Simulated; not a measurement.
# CH8AlBGe: atomisation energy in Python

How much energy holds CH8AlBGe together? Wanted for CH8AlBGe: an atomisation energy. SMILES: B[CH2][AlH][GeH3].

Computed with the Python package of the program. Level of theory: r2SCAN0/def2-SVP.

## Step 1: The structure

Bond lengths: B1–C2 1.562 Å, C2–Al3 1.965 Å, Al3–Ge4 2.477 Å, B1–H5 1.192 Å, B1–H6 1.235 Å, C2–H7 1.106 Å, C2–H8 1.072 Å, Al3–H9 1.657 Å, Ge4–H10 1.590 Å, Ge4–H11 1.500 Å, Ge4–H12 1.517 Å. Angles (14 of 18 angles, heavy atoms first): B1–C2–Al3 107.5°, C2–Al3–Ge4 121.5°, B1–C2–H7 110.1°, B1–C2–H8 109.7°, Al3–C2–H7 108.5°, Al3–C2–H8 108.5°, C2–B1–H5 122.5°, C2–B1–H6 119.8°, C2–Al3–H9 119.6°, Ge4–Al3–H9 118.7°, Al3–Ge4–H10 104.6°, Al3–Ge4–H11 108.2°, Al3–Ge4–H12 109.9°, H7–C2–H8 112.4°.

The script holds or builds the structure itself.

## Step 2: Script

Contents of ch8albge_tae.py:

```python
from collections import Counter

import dft as az
from ase import Atoms

BASIS = "def2-SVP"
XC = "r2scan0"


def energy_of(molecule, charge=0, unpaired=0):
    calc = molecule.calculation().basis(gaussian=BASIS).functional(XC)
    if charge:
        calc = calc.charge(charge)
    if unpaired:
        calc = calc.spin("collinear", total=unpaired)
    report = calc.run(threads=1).report
    if report["published_state_doubts"]:
        print("  doubts:", report["published_state_doubts"])
    return report["free_energy_ev"]


def main() -> None:
    atoms = Atoms(["B", "C", "Al", "Ge", "H", "H", "H", "H", "H", "H", "H", "H"], positions=[
        (-0.7753, 1.8485, -0.0668),
        (-1.2835, 0.6238, 0.7595),
        (0.2228, -0.6229, 0.9536),
        (1.4113, -1.5346, -1.0189),
        (-0.4427, 1.7573, -1.2082),
        (-0.8782, 2.9879, 0.3986),
        (-1.6008, 0.9501, 1.7676),
        (-2.0684, 0.1281, 0.2239),
        (0.7893, -0.9919, 2.4659),
        (0.3034, -2.3536, -1.8125),
        (1.8777, -0.3826, -1.8593),
        (2.5214, -2.4654, -0.5695),
    ])
    ch8albge = az.Crystal.molecule_from_ase(atoms)

    unpaired = {"B": 1, "C": 2, "Al": 1, "Ge": 2, "H": 1}
    counts = Counter(site.symbol for site in ch8albge.cartesian_sites)
    atom_energy = {s: energy_of(az.Crystal.molecule().atom(s, (0, 0, 0)), 0, unpaired[s]) for s in counts}
    whole = energy_of(ch8albge, 0, 0)
    for s, e in atom_energy.items():
        print(f"{s:2s} x{counts[s]}  {e:14.5f} eV")
    print(f"CH8AlBGe: {whole:.5f} eV")
    split = sum(counts[s] * e for s, e in atom_energy.items()) - whole
    print(f"atomisation energy (no zero-point term): {96.485332 * split:.1f} kJ/mol, {split / sum(counts.values()):.3f} eV an atom")


if __name__ == "__main__":
    main()
```

## Step 3: The input behind the calls

The engine receives this input (first run):

```yaml
crystal:
  periodic: [false, false, false]
  atoms:
    - { symbol: B, position_ang: [0.0, 0.0, 0.0] }
basis:
  gaussian:
    orbitals: def2-SVP
hamiltonian:
  xc: r2scan0
magnetization:
  spin_polarized: true
  initial_magnetization: 1.0
```

## Step 4: Launch

Run with:

```
python ch8albge_tae.py
```

Output:

```text
B  x1      -669.63914 eV
C  x1     -1028.27257 eV
Al x1     -6591.80477 eV
Ge x1    -56508.00678 eV
H  x8       -13.58464 eV
CH8AlBGe: -64944.63327 eV
atomisation energy (no zero-point term): 3688.9 kJ/mol, 3.186 eV an atom
```

Wall time 13 s (1 thread of Arm Neoverse V1, shared host); peak memory 0.36 GiB.

## Step 5: Inputs of later runs

The engine's inputs for some of the other runs:

Run 4, against run 1:

```diff
@@ -4 +4 @@
-    - { symbol: B, position_ang: [0.0, 0.0, 0.0] }
+    - { symbol: Ge, position_ang: [0.0, 0.0, 0.0] }
@@ -12 +12 @@
-  initial_magnetization: 1.0
+  initial_magnetization: 2.0
```

Run 5, against run 1:

```diff
@@ -4 +4 @@
-    - { symbol: B, position_ang: [0.0, 0.0, 0.0] }
+    - { symbol: H, position_ang: [0.0, 0.0, 0.0] }
```

Run 6, against run 1:

```diff
@@ -4 +4,12 @@
-    - { symbol: B, position_ang: [0.0, 0.0, 0.0] }
+    - { symbol: B, position_ang: [-0.7753, 1.8485, -0.0668] }
+    - { symbol: C, position_ang: [-1.2835, 0.6238, 0.7595] }
+    - { symbol: Al, position_ang: [0.2228, -0.6229, 0.9536] }
+    - { symbol: Ge, position_ang: [1.4113, -1.5346, -1.0189] }
+    - { symbol: H, position_ang: [-0.4427, 1.7573, -1.2082] }
+    - { symbol: H, position_ang: [-0.8782, 2.9879, 0.3986] }
+    - { symbol: H, position_ang: [-1.6008, 0.9501, 1.7676] }
+    - { symbol: H, position_ang: [-2.0684, 0.1281, 0.2239] }
+    - { symbol: H, position_ang: [0.7893, -0.9919, 2.4659] }
+    - { symbol: H, position_ang: [0.3034, -2.3536, -1.8125] }
+    - { symbol: H, position_ang: [1.8777, -0.3826, -1.8593] }
+    - { symbol: H, position_ang: [2.5214, -2.4654, -0.5695] }
@@ -10,3 +20,0 @@
-magnetization:
-  spin_polarized: true
-  initial_magnetization: 1.0
```

## Step 6: The runs side by side

The 6 runs, in the order started:

```tsv
run	system	unpaired or total moment	energy (eV)	<S²>	SCF cycles	CPU time (s)
1	B	1	-669.6391	0.75	22	0.62
2	C	2	-1028.2726	2.00	10	0.45
3	Al	1	-6591.8048	0.76	14	0.74
4	Ge	2	-56508.0068	2.01	12	1.1
5	H	1	-13.5846	0.75	6	0.29
6	CH8AlBGe	not set	-64944.6333	0.00	17	9.3
```

Totals carry meaning only in balanced differences at one level of theory.

## Step 7: Summary of results

| quantity | value |
| --- | --- |
| atomisation energy, no zero point | 3688.9 kJ/mol |
| runs compared | 6 |

**Reading.** Zero-point motion and spin-orbit terms of the atoms are left out, and both would lower it. 3688.9 kJ/mol from the electronic energies, without the zero-point term. The geometry is a force-field or estimated start, not a minimum of this method, and the basis set is short of its limit. All parts are taken at fixed geometry, without zero-point energy.
